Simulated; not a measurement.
# GaF3: a trial structure relaxed

Where does this trial cell of GaF3 go when cell and atoms are let free?

Method: DFT PBE, scalar-relativistic, plane waves, PAW.

## (1) Starting point

The structure is hexagonal, space group P-6m2 (No. 187). Conventional cell: a = 4.935 Å, b = 4.935 Å, c = 4.805 Å, α = 90.00°, β = 90.00°, γ = 120.00°. Ga (site symmetry -6m2) is surrounded by 6 F at 2.11 Å. Ga (site symmetry -6m2) has 6 F at 1.66 Å as nearest neighbours. F (site symmetry m) has 2 Ga at 1.66 to 2.11 Å as nearest neighbours.

Structure file:

```
Ga F
1.0
     4.93550    0.00000    0.00000
    -2.46775    4.27427    0.00000
     0.00000    0.00000    4.80504
Ga F
2 6
Direct
  0.33333 0.66667 0.50000
  0.66667 0.33333 0.00000
  0.91920 0.45960 0.26180
  0.54040 0.45960 0.26180
  0.54040 0.08080 0.26180
  0.91920 0.45960 0.73820
  0.54040 0.45960 0.73820
  0.54040 0.08080 0.73820
```

The cell is invented: 6-connected net, bridging atoms on its edges, bridges bent (P-6m2, No. 187). Its size is a rough estimate.

## (2) Probe: one point on a coarse mesh

Input file input.yaml:

```yaml
crystal:
  lattice:
    - [4.93549697, 0.0, 0.0]
    - [-2.46774848, 4.27426575, 0.0]
    - [0.0, 0.0, 4.80503944]
  atoms:
    - { symbol: Ga, position: [0.33333333, 0.66666667, 0.5] }
    - { symbol: Ga, position: [0.66666667, 0.33333333, 0.0] }
    - { symbol: F, position: [0.91919585, 0.45959792, 0.261798] }
    - { symbol: F, position: [0.54040208, 0.45959792, 0.261798] }
    - { symbol: F, position: [0.54040208, 0.08080415, 0.261798] }
    - { symbol: F, position: [0.91919585, 0.45959792, 0.738202] }
    - { symbol: F, position: [0.54040208, 0.45959792, 0.738202] }
    - { symbol: F, position: [0.54040208, 0.08080415, 0.738202] }
basis:
  ecutwfc: 420
kpoints:
  mp_grid: { grid: [6, 6, 4] }
hamiltonian:
  xc: pbe
scf:
  occupations: { method: gaussian, width: 0.1 }
  lower_state_search: "off"
output:
  forces: true
  stress: true
  eigenvalues: true
```

Started as:

```
$ dft run input.yaml --threads 1 --pin off --max-ram 2560MiB --backend cpu --events-out ev --progress --plain --runs-dir out
```

What it wrote:

```text
Warning: RAYON_NUM_THREADS=1 ignored (pool sized by the plan → 1); use --threads N
Engine: dft, aarch64-unknown-linux-gnu
Pseudopotentials: kind: paw
Pseudopotential: Ga, paw, valence charge 13, recommended cutoff 420 eV (normal), Ga.paw
Pseudopotential: F, paw, valence charge 7, recommended cutoff 420 eV (normal), F.paw
Functional definition: PBE
  parameter kappa = 0.804
  parameter beta = 0.06672455060314922
  exchange = pbe_x(kappa = kappa, mu = beta*pi^2/3)
  correlation = pbe_c(beta = beta)
Crystal: 8 atoms, lattice volume = 101.365 Å³
Basis set: ecut = 420 eV, 1991 PW (Γ), exchange–correlation on 72×72×72 points (8 copies of the dense FFT grid, shifted against one another)
Bands: 42, of which v1, the nominal top of the filled ones, is band 34 counted from 1 (33 counted from 0)
Symmetry: 12 space group operations
Space group: P-6m2 (ITA 187), of the structure as read, at distance tolerance 4.7e-5 Å
k-points: 21 of 144 (time reversal used)
Non-local potential: Ga, projectors of the file, l = 0: 2, l = 1: 2, l = 2: 3, l = 3: 1
Non-local potential: F, projectors of the file, l = 0: 2, l = 1: 2, l = 2: 1
PAW form: soft (Blöchl's): semilocal exchange-correlation on the pseudo side does not see the compensation charge
PAW one-centre angular grid: Ga, 590 points (default); XC on 64 Gauss nodes
PAW one-centre angular grid: F, 110 points (default); XC on 64 Gauss nodes
Initial density: superposition of atomic densities (neutral atoms: chi_scale 0, normalization atom), corrected by the library's trained network
Initial wavefunctions: pseudopotential atomic-orbital guess
Functional: x = pbe(κ = 0.804, μ = 0.2195149727645171), c = pbe(β = 0.06672455060314922)
SCF iter   1: F=—  HF=-12407.019934 eV  |F-HF|=—  |Δ(HF+E_count)|=         —  Δρ=8.19e-3  dr2=5.44e-2  ethr=1.77e-3  ⟨swp⟩=5.2  Hψ=3360  notcnv=0  defer=7
preconditioner: auto → Resta (q_TF=auto, 2.553 Å⁻¹)  ε∞=3.7  [insulator: Δε(μ)=1.613 eV  Ē_g=18.574 eV  σ=0.100 eV  W_gap=1.00  n_scr=26 (ndim 8)  ℏωp=30.4 eV  f_vac=0.295  D(μ)=0.00/eV (n_scr^D=0)  ε∞_Penn≈3.7]
SCF iter   2: F=—  HF=-12407.012448 eV  |F-HF|=—  |Δ(HF+E_count)|=   7.49e-3  Δρ=3.95e-3  dr2=9.71e-3  ethr=8.01e-5  ⟨swp⟩=2.4  Hψ=1766  notcnv=0  defer=52
SCF iter   3: F=—  HF=-12407.012612 eV  |F-HF|=—  |Δ(HF+E_count)|=   1.64e-4  Δρ=1.28e-3  dr2=2.03e-3  ethr=1.43e-5  ⟨swp⟩=2.0  Hψ=1397  notcnv=0  defer=31
automatic band count: iteration 3 solves 41 bands in place of 42: the levels show a gap, and the empty bands left out lie too high to hold charge; the band table lists the bands solved (type scf.n_extra_bands for more)
SCF iter   4: F=—  HF=-12407.012748 eV  |F-HF|=—  |Δ(HF+E_count)|=   1.36e-4  Δρ=3.69e-4  dr2=1.86e-4  ethr=2.99e-6  ⟨swp⟩=2.0  Hψ=1368  notcnv=0  defer=31
SCF iter   5: F=—  HF=-12407.012843 eV  |F-HF|=—  |Δ(HF+E_count)|=   9.51e-5  Δρ=1.66e-4  dr2=2.94e-5  ethr=2.74e-7  ⟨swp⟩=2.0  Hψ=1292  notcnv=0  defer=31
SCF iter   6: F=—  HF=-12407.012508 eV  |F-HF|=—  |Δ(HF+E_count)|=   3.35e-4  Δρ=6.59e-5  dr2=5.53e-6  ethr=4.33e-8  ⟨swp⟩=2.0  Hψ=1405  notcnv=0  defer=31
SCF iter   7: F=—  HF=-12407.012510 eV  |F-HF|=—  |Δ(HF+E_count)|=   2.26e-6  Δρ=1.76e-5  dr2=3.26e-7  ethr=8.13e-9  ⟨swp⟩=2.2  Hψ=1382  notcnv=0  defer=31
SCF iter   8: F=—  HF=-12407.012510 eV  |F-HF|=—  |Δ(HF+E_count)|=  5.09e-11  Δρ=1.09e-5  dr2=1.03e-7  ethr=1.47e-10  ⟨swp⟩=9.8  Hψ=3865  notcnv=0
SCF iter   9: F=-12407.012510 eV  HF=-12407.012510 eV  |F-HF|=2.63e-9  |Δ(HF+E_count)|=   3.33e-8  Δρ=3.67e-6  dr2=1.42e-8  ethr=1.47e-10  ⟨swp⟩=5.0  Hψ=3392  notcnv=0
SCF 1 converged in 9 iterations: F = -12407.012510 eV  dr2 = 1.42e-8
SCF converged after 9 iterations
Free energy (F): -12407.012510 eV
Harris-Foulkes:  -12407.012510 eV  (|F-HF|=2.63e-9)
Internal energy: -12407.012510 eV  (E = F + TS)
E sigma→0 (E₀):  -12407.012510 eV
Fermi energy:    3.702025 eV
--- Per-component energies (eV) ---
  E_band       = -440.101901
  E_kinetic    = 1499.589762
  E_local      = -9756.075207  (includes V_loc(G=0)·N_el)
  E_nonlocal   = 1320.815638
  E_hartree    = 4244.583054
  E_xc         = -615.808579
  E_vxc        = -729.556156  (∫ρ·V_xc dr)
  E_paw        = -5209.869633  (= ΣΔE_a)
  E_vpaw       = -1264.051342  (= ΣTr[D̂ρ^β])
  E_aug_tail   = 0.012177  (compensation charges beyond the density's cutoff)
  E_ewald      = -3890.259722
  E_smearing   = -0.000000  (= −TS)
  E_closure    = -0.000000  (closes the sum)
  Σ components = -12407.012510   (vs F -12407.012510, Δ=0.00e0)
--- Forces (eV/Å), atoms counted from 1 ---
  atom   1  Ga    -0.00000000    -0.00000000     0.00000000
  atom   2  Ga    -0.00000000    -0.00000000     0.00000000
  atom   3  F     11.54510046     6.66556685     4.44503747
  atom   4  F    -11.54510045     6.66556686     4.44503747
  atom   5  F     -0.00000001   -13.33113371     4.44503747
  atom   6  F     11.54510046     6.66556685    -4.44503747
  atom   7  F    -11.54510045     6.66556686    -4.44503747
  atom   8  F     -0.00000001   -13.33113371    -4.44503747
  max |Σ_I F_I| component: 8.88e-15 eV/Å
--- Stress (GPa, compression-positive) ---
       51.218063      -0.000000       0.000000
       -0.000000      51.218063       0.000000
        0.000000       0.000000      56.183223
  P = ⅓ Tr σ = 52.8731 GPa (528.731 kbar)
--- Band table (eV; the first three rows and the last of 21) ---
  k-point 0: bands = ["-21.6757", "-20.5425", "-18.7703", "-18.7703", "-18.4297", "-18.4297", "-10.9470", "-10.9470", "-10.9300", "-10.9300", "-10.8880", "-9.3946", "-8.9612", "-8.9612", "-8.8175", "-8.8175", "-5.9624", "-3.9398", "-2.7702", "-2.7702", "-2.6469", "-0.8190", "-0.8190", "-0.5589", "-0.5589", "0.4154", "2.0232", "2.0232", "2.1990", "2.2264", "2.2264", "2.6253", "2.9741", "2.9741", "4.4241", "10.2364", "11.5601", "11.5601", "11.6790", "13.8751", "15.1844"]
  k-point 1: bands = ["-21.5395", "-20.7158", "-18.7736", "-18.7736", "-18.4228", "-18.4228", "-10.9520", "-10.9520", "-10.9108", "-10.9108", "-10.8852", "-9.3255", "-8.9963", "-8.9963", "-8.8929", "-8.8929", "-5.7581", "-4.1180", "-2.3283", "-2.3186", "-2.3186", "-0.9035", "-0.9035", "-0.4243", "-0.4243", "-0.3055", "1.4524", "1.4524", "2.2566", "2.3251", "2.3251", "2.5637", "2.8273", "2.8273", "4.7168", "9.8781", "11.7342", "11.8253", "11.8253", "14.0805", "15.5451"]
  k-point 2: bands = ["-21.2890", "-21.0029", "-18.7767", "-18.7767", "-18.4161", "-18.4161", "-10.9527", "-10.9527", "-10.8948", "-10.8948", "-10.8825", "-9.2572", "-9.0816", "-9.0816", "-8.9132", "-8.9132", "-5.5414", "-4.2423", "-1.6673", "-1.6673", "-1.6100", "-1.4375", "-1.1936", "-1.1936", "0.1882", "0.1882", "0.4062", "0.4062", "2.3677", "2.4484", "2.5307", "2.5307", "2.5819", "2.5819", "4.9590", "9.5345", "12.0878", "12.0878", "12.4828", "12.8190", "15.6457"]
  k-point 20: bands = ["-21.2434", "-20.9237", "-18.9013", "-18.7843", "-18.4961", "-18.4246", "-10.9911", "-10.9696", "-10.9522", "-10.8896", "-10.8822", "-9.2689", "-9.1366", "-9.0541", "-8.9248", "-8.9122", "-4.1267", "-3.6805", "-1.8857", "-1.7853", "-1.5846", "-1.5081", "-1.0311", "-0.9929", "-0.6803", "0.1502", "0.3751", "0.4452", "1.4077", "1.6076", "1.9789", "2.1352", "2.1424", "2.1663", "6.9300", "10.8322", "11.3636", "11.7868", "11.8354", "13.6800", "15.6505"]
```

Wall time 9.7 s (1 thread of Arm Neoverse V1, shared host); peak memory 0.34 GiB.

The probe gives pressure 52.9 GPa, largest force 14.05 eV/Å, gap on this mesh 1.45 eV. A cheap, loose relaxation comes first.

[end of part 1 of 4]
